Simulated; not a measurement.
# AuBr3 (ReO3 type): one cell, many starting occupations, part 4 of 4

Aim: start the open shells of AuBr3 (ReO3 type) from different occupation matrices at one fixed cell, and see in which states the SCF ends. Cell and atoms stay fixed. The cell was built by placing the elements on the sites of a structure type; the runs don't test whether it is the stable form.

DFT PBE+U (U = 8 eV, J = 0.9 eV on Au d), plane waves, PAW, no spin–orbit coupling unless a run says so. The steps go on from the part before.

## Step 7: From atoms, default search

File input.yaml:

```yaml
crystal:
  lattice:
    - [5.65721963, 0.0, 0.0]
    - [0.0, 5.65721963, 0.0]
    - [0.0, 0.0, 5.65721963]
  atoms:
    - { symbol: Au, position: [0.0, 0.0, 0.0], spin: 2.0 }
    - { symbol: Br, position: [0.5, 0.0, 0.0] }
    - { symbol: Br, position: [0.0, 0.0, 0.5] }
    - { symbol: Br, position: [0.0, 0.5, 0.0] }
basis:
  ecutwfc: 420
  ecutrho_ratio: 4
kpoints:
  mp_grid: { grid: [4, 4, 4] }
hamiltonian:
  xc: pbe
  hubbard: { sites: [{ site: 0, l: d, u: 8.0, j: 0.9 }] }
scf:
  occupations: { method: gaussian, width: 0.05 }
output:
  forces: true
  stress: true
  eigenvalues: true
  populations: true
  hubbard: { sites: [{ site: 0, l: d }] }
  write_density: true
  write_potential: true
  elf: true
  volumetric_format: npy
magnetization:
  spin_polarized: true
```

Command:

```
> dft run input.yaml --threads 2 --pin off --max-ram 3072MiB --backend cpu --events-out ev --progress --plain --runs-dir out
```

Log:

```text
Warning: RAYON_NUM_THREADS=2 ignored (pool sized by the plan → 2); use --threads N
Au: projections on atomic orbitals take those of the free atom [Kr 4d10 4f14] 5s2 5p6 5d10 6s1, of charge +0.00 (hamiltonian.pseudopotentials.projection_atoms); the dataset's partial waves leave at most 9.9e-5 of an orbital's norm unspanned inside its sphere
Br: projections on atomic orbitals take those of the free atom [Ar 3d10] 4s2 4p5, of charge +0.00 (hamiltonian.pseudopotentials.projection_atoms); the dataset's partial waves leave at most 2.8e-6 of an orbital's norm unspanned inside its sphere
Engine: dft, aarch64-unknown-linux-gnu
Pseudopotentials: kind: paw
Pseudopotential: Au, paw, valence charge 19, recommended cutoff 420 eV (normal), Au.paw
Pseudopotential: Br, paw, valence charge 7, recommended cutoff 420 eV (normal), Br.paw
Functional definition: PBE
  parameter kappa = 0.804
  parameter beta = 0.06672455060314922
  exchange = pbe_x(kappa = kappa, mu = beta*pi^2/3)
  correlation = pbe_c(beta = beta)
Crystal: 4 atoms, lattice volume = 181.054 Å³
Basis set: ecut = 420 eV, 3575 PW (Γ), exchange–correlation on 80×80×80 points (8 copies of the dense FFT grid, shifted against one another)
Bands: 26, of which v1, the nominal top of the filled ones, is band 20 counted from 1 (19 counted from 0)
Symmetry: 48 space group operations
Space group: Pm-3m (ITA 221), of the structure as read, at distance tolerance 5.7e-5 Å
Magnetic group: BNS 221.92 (UNI 1594), of the structure as read, at distance tolerance 5.7e-5 Å
k-points: 10 of 64
Non-local potential: Au, projectors of the file, l = 0: 3, l = 1: 2, l = 2: 2, l = 3: 1
Non-local potential: Br, projectors of the file, l = 0: 2, l = 1: 2, l = 2: 2
PAW form: soft (Blöchl's): semilocal exchange-correlation on the pseudo side does not see the compensation charge
PAW one-centre angular grid: Au, 590 points (default); XC on 64 Gauss nodes
PAW one-centre angular grid: Br, 110 points (default); XC on 64 Gauss nodes
Initial density: superposition of atomic densities (chi_scale 0.1, normalization cell)
Starting moments: Σ|m| = 2 μB on 1 of 4 sites
Initial wavefunctions: pseudopotential atomic-orbital guess
Functional: x = pbe(κ = 0.804, μ = 0.2195149727645171), c = pbe(β = 0.06672455060314922)
SCF iter   1: F=—  HF=-21496.914319 eV  |F-HF|=—  |Δ(HF+E_count)|=         —  Δρ=4.41e-2 (↑4.41e-2 ↓2.30e-2)  dr2=4.47e0  dr2_m=1.51e0  M=0.531 μB ∫|m|=0.541 μB  β_m=0.30  ethr=3.10e-3  ⟨swp⟩=6.8  Hψ=2441  notcnv=0
preconditioner: auto → none  [metal: Δε(μ)=0.031 eV  Ē_g=10.360 eV  σ=0.050 eV  W_gap=0.33  n_scr=26 (ndim 8)  ℏωp=15.6 eV  f_vac=0.298  D(μ)=4.90/eV (n_scr^D=26)  sad-step TF]
SCF iter   2: F=—  HF=-21496.645835 eV  |F-HF|=—  |Δ(HF+E_count)|=   2.68e-1  Δρ=2.92e-2 (↑2.92e-2 ↓2.07e-2)  dr2=1.50e0  dr2_m=8.81e-1  M=0.540 μB ∫|m|=0.543 μB  β_m=0.30  ethr=3.10e-3  ⟨swp⟩=2.3  Hψ=881  notcnv=0  defer=18
SCF iter   3: F=—  HF=-21496.532020 eV  |F-HF|=—  |Δ(HF+E_count)|=   1.14e-1  Δρ=2.11e-2 (↑1.59e-2 ↓2.11e-2)  dr2=7.73e-2  dr2_m=5.59e-1  M=0.740 μB ∫|m|=0.742 μB  β_m=0.30  ethr=3.10e-3  ⟨swp⟩=2.8  Hψ=902  notcnv=0  defer=20
SCF iter   4: F=—  HF=-21496.676975 eV  |F-HF|=—  |Δ(HF+E_count)|=   1.45e-1  Δρ=1.42e-2 (↑1.31e-2 ↓1.42e-2)  dr2=7.49e-3  dr2_m=3.06e-1  M=0.724 μB ∫|m|=0.727 μB  β_m=0.30  ethr=1.93e-4  ⟨swp⟩=2.6  Hψ=1173  notcnv=0  defer=25
SCF iter   5: F=—  HF=-21496.767147 eV  |F-HF|=—  |Δ(HF+E_count)|=   9.02e-2  Δρ=1.03e-2 (↑1.00e-2 ↓1.03e-2)  dr2=9.89e-4  dr2_m=1.71e-1  M=0.713 μB ∫|m|=0.719 μB  β_m=0.30  ethr=1.87e-5  ⟨swp⟩=2.2  Hψ=906  notcnv=0  defer=25
SCF iter   6: F=—  HF=-21496.819432 eV  |F-HF|=—  |Δ(HF+E_count)|=   5.23e-2  Δρ=7.58e-3 (↑7.58e-3 ↓7.55e-3)  dr2=2.84e-4  dr2_m=9.49e-2  M=0.716 μB ∫|m|=0.723 μB  β_m=0.30  ethr=2.47e-6  ⟨swp⟩=2.1  Hψ=840  notcnv=0  defer=25
SCF iter   7: F=—  HF=-21496.848911 eV  |F-HF|=—  |Δ(HF+E_count)|=   2.95e-2  Δρ=5.82e-3 (↑5.55e-3 ↓5.82e-3)  dr2=3.22e-4  dr2_m=5.36e-2  M=0.739 μB ∫|m|=0.747 μB  β_m=0.30  ethr=7.11e-7  ⟨swp⟩=2.2  Hψ=935  notcnv=0  defer=25
Mixer restart at iter 7: flushing history
spin-set hold released at iteration 7 (site moments contracting): the magnetisation degrees of freedom join the quasi-Newton model from the next iteration; the mixer history was flushed
SCF iter   8: F=—  HF=-21496.866238 eV  |F-HF|=—  |Δ(HF+E_count)|=   1.73e-2  Δρ=4.38e-3 (↑4.20e-3 ↓4.38e-3)  dr2=1.86e-4  dr2_m=3.06e-2  M=0.768 μB ∫|m|=0.778 μB  β_m=0.65  ethr=7.11e-7  ⟨swp⟩=2.7  Hψ=953  notcnv=0  defer=25
SCF iter   9: F=—  HF=-21496.893399 eV  |F-HF|=—  |Δ(HF+E_count)|=   2.72e-2  Δρ=1.03e-3 (↑9.35e-4 ↓1.03e-3)  dr2=1.13e-4  dr2_m=1.58e-3  M=0.940 μB ∫|m|=0.956 μB  β_m=0.82  ethr=4.65e-7  ⟨swp⟩=3.2  Hψ=1173  notcnv=0  defer=25
[... 2 lines left out ...]
SCF iter  12: F=—  HF=-21496.896472 eV  |F-HF|=—  |Δ(HF+E_count)|=   2.82e-4  Δρ=1.26e-4 (↑1.22e-4 ↓1.26e-4)  dr2=1.38e-5  dr2_m=2.41e-5  M=1.071 μB ∫|m|=1.091 μB  β_m=0.81  ethr=2.53e-7  ⟨swp⟩=2.0  Hψ=894  notcnv=0  defer=25
SCF iter  13: F=—  HF=-21496.896520 eV  |F-HF|=—  |Δ(HF+E_count)|=   4.78e-5  Δρ=9.92e-5 (↑8.52e-5 ↓9.92e-5)  dr2=5.00e-6  dr2_m=1.34e-5  M=1.077 μB ∫|m|=1.098 μB  β_m=0.88  ethr=3.45e-8  ⟨swp⟩=2.0  Hψ=816  notcnv=0  defer=25
SCF iter  14: F=—  HF=-21496.896545 eV  |F-HF|=—  |Δ(HF+E_count)|=   2.50e-5  Δρ=2.89e-5 (↑2.89e-5 ↓1.30e-5)  dr2=1.02e-6  dr2_m=6.16e-7  M=1.090 μB ∫|m|=1.112 μB  β_m=0.78  ethr=1.25e-8  ⟨swp⟩=3.0  Hψ=1047  notcnv=0  defer=25
iter 15 did not close the SCF: its close was put off for a magnetic moment that had not settled (scf_convergence_deferred on its scf_iter line)
SCF iter  15: F=-21496.896546 eV  HF=-21496.896546 eV  |F-HF|=4.52e-8  |Δ(HF+E_count)|=   8.02e-7  Δρ=5.03e-6 (↑5.03e-6 ↓4.62e-6)  dr2=2.68e-9  dr2_m=3.79e-8  M=1.094 μB ∫|m|=1.115 μB  β_m=0.87  ethr=2.50e-10  ⟨swp⟩=15.2  Hψ=4453  notcnv=0
iter 16 did not close the SCF: its close was put off for a magnetic moment that had not settled (scf_convergence_deferred on its scf_iter line)
SCF iter  16: F=-21496.896546 eV  HF=-21496.896546 eV  |F-HF|=4.25e-9  |Δ(HF+E_count)|=   6.18e-8  Δρ=1.31e-6 (↑1.31e-6 ↓9.73e-7)  dr2=7.51e-9  dr2_m=5.65e-10  M=1.093 μB ∫|m|=1.115 μB  β_m=0.84  ethr=6.71e-12  ⟨swp⟩=5.3  Hψ=3183  notcnv=0
iter 17 did not close the SCF: its close was put off for a magnetic moment that had not settled (scf_convergence_deferred on its scf_iter line)
SCF iter  17: F=-21496.896546 eV  HF=-21496.896546 eV  |F-HF|=7.64e-11  |Δ(HF+E_count)|=  1.09e-11  Δρ=5.84e-7 (↑5.84e-7 ↓2.56e-7)  dr2=4.38e-10  dr2_m=2.64e-10  M=1.094 μB ∫|m|=1.115 μB  β_m=0.90  ethr=6.71e-12  ⟨swp⟩=5.6  Hψ=2774  notcnv=0
SCF iter  18: F=-21496.896546 eV  HF=-21496.896546 eV  |F-HF|=1.09e-11  |Δ(HF+E_count)|=  4.84e-10  Δρ=9.24e-8 (↑9.24e-8 ↓4.94e-8)  dr2=6.84e-12  dr2_m=7.21e-12  M=1.094 μB ∫|m|=1.115 μB  ethr=1.10e-12  ⟨swp⟩=4.5  Hψ=2562  notcnv=0
SCF 1 converged in 18 iterations: F = -21496.896546 eV  dr2 = 6.84e-12
WARN: The input density's exchange-correlation potential varies sharply where the density is thin. Do not read a vacuum level from v_tot or v_xc, or from such a field of the output density. On a cell that repeats whose density bears no net charge and no dipole along the vacuum's axis use v_es (v_loc + v_h of the components); under efield.dipole_correction with no amplitude use v_es + v_field, which holds any external_charges[].barrier, or the levels of the report's work_function block, which leave it out; under a non-zero efield.amplitude the vacuum is tilted and has no level; on a cell that repeats and bears such a dipole with no correction it is tilted too, and efield.dipole_correction with no amplitude gives each side of its ramp a level where efield: is served; in a cell that repeats whose density bears a net charge (total_charge, or a fill off its count) it is curved and has none; of a slab under crystal.periodic whose density bears no net charge use v_es, which has a level on each side, short of where the two are joined; of another it falls or rises all the way out and has none; of a slab beside external_charges read slab_vacuum_level instead, which it has where they leave it neutral. The grid or the basis barely resolves most such structure, and the values can differ between equally converged runs; as a rule a tighter scf.convergence.dr2_threshold does not remove it. Where the density itself ripples (under the LDA too) a higher basis.ecutwfc lessens it. The files hold the spikes' plane waves up to the density's cutoff. Files: v_tot and the like, and their columns of v_z.tsv (output.write_potential); v_xc and the like, and their columns of v_comp_z.tsv (output.write_potential_components); where files of the output density stand in their place, no point of their own thin density is over the threshold below, and this is of outcome.potential() and, of a run that writes arrays (npy), the arrays of these names. Measured: with its Gaussian average of σ = 0.25 Å subtracted twice, the exchange-correlation potential is over 0.1 eV at 515 of the grid points where the equally averaged density (valence and model cores) is under 1e-3 e/Å³, and 0.991 eV at the most among them, at an averaged density of 2.2e-4 e/Å³. See output.write_potential in the manual, Limitations
SCF converged after 18 iterations
Magnetization: 1.0936 μB (20.5468 up, 19.4532 down)
Absolute magnetization: 1.1115 μB (∫|ρ↑−ρ↓|, with the PAW one-centre terms)
Spin contamination: 0.0009 ħ² per cell (⟨S²⟩ above its minimum at these occupations)
Per-site moments (μB) at R_I (Å): [(0.05238036257292336, 1.1668015486875), (0.2822824282387057, 1.1668015486875), (0.2822824282387061, 1.1668015486875), (0.28228242823870636, 1.1668015486875)]
Free energy (F): -21496.896546 eV
Harris-Foulkes:  -21496.896546 eV  (|F-HF|=1.09e-11)
Internal energy: -21496.886926 eV  (E = F + TS)
E sigma→0 (E₀):  -21496.891736 eV
Entropy (-TS):   -0.009620 eV (-2.405 meV/atom)
Fermi energy:    -0.311776 eV
--- Per-component energies (eV) ---
  E_band       = -692.823594
  E_kinetic    = 995.915799
  E_local      = -5369.167922  (includes V_loc(G=0)·N_el)
  E_nonlocal   = 286.330411
  E_hartree    = 2200.263916
  E_xc         = -1012.336758
  E_vxc        = -573.857141  (∫ρ·V_xc dr)
  E_hubbard    = 0.784568  (on-site DFT+U / exact-exchange correction)
  E_vhub       = -33.098394  (the Hubbard potential's part of the band-sum identity)
  E_paw        = -16448.917461  (= ΣΔE_a)
  E_vpaw       = -399.475550  (= ΣTr[D̂ρ^β])
  E_aug_tail   = 0.001510  (compensation charges beyond the density's cutoff)
  E_ewald      = -2149.760989
  E_smearing   = -0.009620  (= −TS)
  E_closure    = 0.000000  (closes the sum)
  Σ components = -21496.896546   (vs F -21496.896546, Δ=0.00e0)
--- DFT+U+J on-site energies (Liechtenstein; fll double counting; per corrected site; eV) ---
  site 0 (l=d): U=8.0000  J=0.9000  Tr N=9.7655  E_int=326.119542  E_dc=325.334973  E_U=0.784568
--- Forces (eV/Å), atoms counted from 1 ---
  atom   1  Au     0.00000000     0.00000000    -0.00000000
  atom   2  Br    -0.00000000    -0.00000000     0.00000000
  atom   3  Br     0.00000000     0.00000000     0.00000000
  atom   4  Br     0.00000000     0.00000000    -0.00000000
  max |Σ_I F_I| component: 1.03e-29 eV/Å
--- Stress (GPa, compression-positive) ---
       -2.518704      -0.000000       0.000000
       -0.000000      -2.518704       0.000000
        0.000000       0.000000      -2.518704
  P = ⅓ Tr σ = -2.5187 GPa (-25.187 kbar)
--- Band table (eV; the first three rows and the last of 20) ---
  k-point 0 ↑: bands = ["-103.2891", "-54.7877", "-54.7877", "-54.7877", "-13.9047", "-13.6527", "-13.6527", "-5.4355", "-5.4355", "-5.4355", "-4.9004", "-4.9004", "-2.6793", "-2.6793", "-2.6793", "-0.9265", "-0.9265", "-0.9265", "-0.8322", "-0.8322", "-0.8322", "0.5593", "5.7458", "8.3949", "8.3949", "9.3809"]
  k-point 1 ↑: bands = ["-103.2891", "-54.7877", "-54.7877", "-54.7877", "-13.8591", "-13.6515", "-13.6303", "-5.4996", "-5.4672", "-5.4672", "-5.4347", "-4.9006", "-2.6020", "-2.6020", "-2.3435", "-1.1895", "-0.9673", "-0.9151", "-0.9151", "-0.8454", "-0.8454", "1.8243", "6.2110", "8.1843", "8.9648", "9.3527"]
  k-point 2 ↑: bands = ["-103.2891", "-54.7877", "-54.7877", "-54.7877", "-13.8223", "-13.6504", "-13.5947", "-5.9632", "-5.4977", "-5.4977", "-5.4339", "-4.9009", "-2.5248", "-2.5248", "-2.0974", "-1.4362", "-1.0071", "-0.8955", "-0.8955", "-0.8674", "-0.8674", "3.3649", "7.2310", "7.2980", "8.0038", "9.5710"]
  k-point 9 ↓: bands = ["-103.2546", "-54.7470", "-54.7470", "-54.7470", "-13.2960", "-13.2960", "-13.2960", "-5.8707", "-5.8707", "-5.5558", "-5.5558", "-5.5558", "-4.6473", "-1.1344", "-1.1344", "-1.1344", "-0.1336", "-0.1336", "-0.1336", "0.7291", "0.7291", "6.2155", "6.2155", "6.2155", "6.2526", "6.9970"]
Occupation matrices written to <dir>
--- Löwdin populations: 4 sites ---
  site symbol       q [e]    m [muB]
     0     Au     18.4692     0.0311
     1     Br      7.1380     0.3546
     2     Br      7.1380     0.3546
     3     Br      7.1380     0.3546
  spilling = 0.002918 (of n_electrons = 40.000000)
--- Occupation matrices: 1 shell (run DFT+U table (all-electron-ortho-atomic); ε = 2.77e-5) ---
  Au0 d_5D: site group Oh (m-3m)
  Au0 d_5D up     Tr n = 4.9061  λ = 0.955 0.955 0.999 0.999 0.999  [2× z2 0.50 (Eg 1.00) Eg(1.00) | 3× xz 0.33 (T2g 1.00) T2g(1.00)]
  Au0 d_5D dn     Tr n = 4.8594  λ = 0.932 0.932 0.999 0.999 0.999  [2× z2 0.50 (Eg 1.00) Eg(1.00) | 3× xz 0.33 (T2g 1.00) T2g(1.00)]
  Tr n, λ and their labels are of the run-group-symmetrised matrices; stabiliser: 48 of 96 elements of G0×{1,Θ} (closed), max defect 3.3e-15 at τ = 5.9e-6
```

Wall time 14 s (2 threads of Arm Neoverse N1, shared host); peak memory 0.47 GiB.

Result: no gap, pressure -2.5 GPa, moments in spheres Au 0.05; Br 0.28 μB, largest force component 0.00 eV/Å, 48 symmetry operations imposed.

The shells' filling, with natural orbitals sorted by occupation:

```
         shell  channel  electrons  over 0.8  0.2 to 0.8  under 0.2
Au 5d (atom 1)       up       4.91         5           0          0
Au 5d (atom 1)     down       4.86         5           0          0
```

Density in a lattice plane of the grid's cell (edges 5.66 and 5.66 Å, at 0.000 of the third edge), which holds Au and Br.

Values in e/Å³, 12 rows by 12 columns:
```
 8.03  4.43  0.66  0.21  0.48  1.07  1.01  1.07  0.48  0.21  0.66  4.43
 1.16  0.66  0.20  0.10  0.19  0.49  0.70  0.49  0.19  0.10  0.20  0.66
 0.29  0.21  0.10  0.05  0.06  0.10  0.14  0.10  0.06  0.05  0.10  0.21
 0.66  0.48  0.19  0.06  0.02  0.02  0.03  0.02  0.02  0.06  0.19  0.48
 0.83  1.07  0.49  0.10  0.02  0.01  0.01  0.01  0.02  0.10  0.49  1.07
 0.11  1.01  0.70  0.14  0.03  0.01  0.00  0.01  0.03  0.14  0.70  1.01
 0.83  1.07  0.49  0.10  0.02  0.01  0.01  0.01  0.02  0.10  0.49  1.07
 0.66  0.48  0.19  0.06  0.02  0.02  0.03  0.02  0.02  0.06  0.19  0.48
 0.29  0.21  0.10  0.05  0.06  0.10  0.14  0.10  0.06  0.05  0.10  0.21
 1.16  0.66  0.20  0.10  0.19  0.49  0.70  0.49  0.19  0.10  0.20  0.66
 8.03  4.43  0.66  0.21  0.48  1.07  1.01  1.07  0.48  0.21  0.66  4.43
14.85  8.03  1.16  0.29  0.66  0.83  0.11  0.83  0.66  0.29  1.16  8.03
```
Columns run along the first of these edges and rows up along the second, over one cell in 12 and 12 even steps from the bottom left corner. Atoms in the plane (fractional): Au at (0.00, 0.00), Br at (0.50, 0.00), Br at (0.00, 0.50).

ELF in the same plane.

Ten even steps from '0' (0.00) to '9' (0.91):
```
776532257841014875223567
665432247997779974223456
444321136899999863112344
222211014789998741011222
222110001467876410001122
655431000124542100013455
888875200001110000257888
458998520000000002589985
005999751000000015799950
004999852000000025899940
005999751000000015799950
458998520000000002589985
888875200001110000257888
655431000124542100013455
222110001467876410001122
222211014789998741011222
444321136899999863112344
665432247997779974223456
776532257841014875223567
876532258720002785223567
```
Columns run along the first of these edges and rows up along the second, over one cell in 24 and 20 even steps from the bottom left corner. Atoms in the plane (fractional): Au at (0.00, 0.00), Br at (0.50, 0.00), Br at (0.00, 0.50).

Both are smooth fields of the valence electrons: close to the nuclei they are not physical.

Spin density (up less down) in a lattice plane of the grid's cell (edges 5.66 and 5.66 Å, at 0.000 of the third edge), which holds Au and Br.

Values in e/Å³, 12 rows by 12 columns:
```
 0.05  0.01  0.00  0.00  0.02  0.06  0.05  0.06  0.02  0.00  0.00  0.01
 0.01  0.00  0.00  0.00  0.01  0.03  0.04  0.03  0.01  0.00  0.00  0.00
 0.00  0.00  0.00  0.00  0.00  0.01  0.01  0.01  0.00  0.00  0.00  0.00
 0.03  0.02  0.01  0.00  0.00  0.00  0.00  0.00  0.00  0.00  0.01  0.02
 0.04  0.06  0.03  0.01  0.00  0.00  0.00  0.00  0.00  0.01  0.03  0.06
-0.03  0.05  0.04  0.01  0.00  0.00  0.00  0.00  0.00  0.01  0.04  0.05
 0.04  0.06  0.03  0.01  0.00  0.00  0.00  0.00  0.00  0.01  0.03  0.06
 0.03  0.02  0.01  0.00  0.00  0.00  0.00  0.00  0.00  0.00  0.01  0.02
 0.00  0.00  0.00  0.00  0.00  0.01  0.01  0.01  0.00  0.00  0.00  0.00
 0.01  0.00  0.00  0.00  0.01  0.03  0.04  0.03  0.01  0.00  0.00  0.00
 0.05  0.01  0.00  0.00  0.02  0.06  0.05  0.06  0.02  0.00  0.00  0.01
 0.03  0.05  0.01  0.00  0.03  0.04 -0.03  0.04  0.03  0.00  0.01  0.05
```
Columns run along the first of these edges and rows up along the second, over one cell in 12 and 12 even steps from the bottom left corner. Atoms in the plane (fractional): Au at (0.00, 0.00), Br at (0.50, 0.00), Br at (0.00, 0.50).

Maxima of ELF outside the ion cores: 0.91 beside Br, off the lines to its neighbours, 0.9 Å from Br.

## Step 8: All runs side by side

What follows sums up all 4 parts.

Energies count from the lowest free state and have the smearing extrapolated to zero.

| start | energy (meV/atom) | gap (eV) | pressure (GPa) | largest moment (μB) | SCF cycles | time |
| --- | --- | --- | --- | --- | --- | --- |
| natural orbitals of the symmetric run, filled by rank | 0.0 | metal | -2.5 | 0.28 | 28 | 19 s |
| random orbitals: fully mixed, first filling | 0.0 | metal | -2.5 | 0.28 | 30 | 63 s |
| random orbitals: single harmonics, first filling | 0.0 | metal | -2.5 | 0.28 | 25 | 27 s |
| random orbitals: drawn by pairs, first filling | 0.0 | metal | -2.5 | 0.28 | 37 | 69 s |
| from atoms, default search | 0.0 | metal | -2.5 | 0.28 | 18 | 14 s |
| from atoms, symmetry kept, no search | 0.0 | metal | -2.5 | 0.28 | 18 | 12 s |

The 6 free runs end within about 1 meV/atom of each other. The run with the program's default settings reaches the lowest one found. The lowest state found need not be the ground state, and the geometry wasn't relaxed for any of them. Spin–orbit coupling is left out.
